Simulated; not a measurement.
# CHFOSe, SMILES OC(F)=[Se]: an atomisation energy

Program: the DFT code, driven from Python.

At the Python prompt:
```pycon
>>> from collections import Counter
>>> import dft as az
>>> from ase import Atoms
>>> def total_energy(molecule, charge=0, unpaired=0):
...     calc = molecule.calculation().basis(gaussian="cc-pVDZ").functional("pbe0")
...     if charge:
...         calc = calc.charge(charge)
...     if unpaired:
...         calc = calc.spin("collinear", total=unpaired)
...     report = calc.run().report
...     if report["published_state_doubts"]:
...         print("  doubts:", report["published_state_doubts"])
...     return report["free_energy_ev"]
...
>>> atoms = Atoms(["O", "C", "F", "Se", "H"], positions=[
...     (0.2642, 0.9854, 0.1149),
...     (0.2197, -0.3605, 0.1184),
...     (1.236, -1.0211, 0.6528),
...     (-1.1066, -1.1975, -0.6041),
...     (-0.5634, 1.52, -0.3235),
... ])
>>> molecule = az.Crystal.molecule_from_ase(atoms)
>>> # unpaired electrons of the ground-state atoms
>>> unpaired = {"O": 2, "C": 2, "F": 1, "Se": 2, "H": 1}
>>> counts = Counter(site.symbol for site in molecule.cartesian_sites)
>>> atom_energy = {s: total_energy(az.Crystal.molecule().atom(s, (0, 0, 0)), 0, unpaired[s]) for s in counts}

>>> whole = total_energy(molecule, 0, 0)
>>> for s, e in atom_energy.items():
...     print(f"{s:2s} x{counts[s]}  {e:14.5f} eV")
...
O  x1     -2040.66463 eV
C  x1     -1028.56355 eV
F  x1     -2711.22467 eV
Se x1    -65339.37073 eV
H  x1       -13.61358 eV
>>> print(f"CHFOSe: {whole:.5f} eV")
CHFOSe: -71151.52732 eV
>>> split = sum(counts[s] * e for s, e in atom_energy.items()) - whole
>>> print(f"atomisation energy (no zero-point term): {split:.3f} eV, {split / sum(counts.values()):.3f} eV an atom")
atomisation energy (no zero-point term): 18.090 eV, 3.618 eV an atom
```

18.090 eV from the electronic energies, without the zero-point term.

Total energies depend on the basis set; only differences at equal settings carry meaning. The geometry is a force-field or estimated start, not a minimum of this method, and the basis set is short of its limit. All parts are taken at fixed geometry, without zero-point energy. The spin-orbit lowering of heavy atoms is left out. It ran for 2 s on 1 thread of Intel(R) Xeon(R) Gold 6455B (Sapphire Rapids) (shared host), peak memory 0.23 GiB.

(Lines on the test bed's own set-up are left out of the output.)
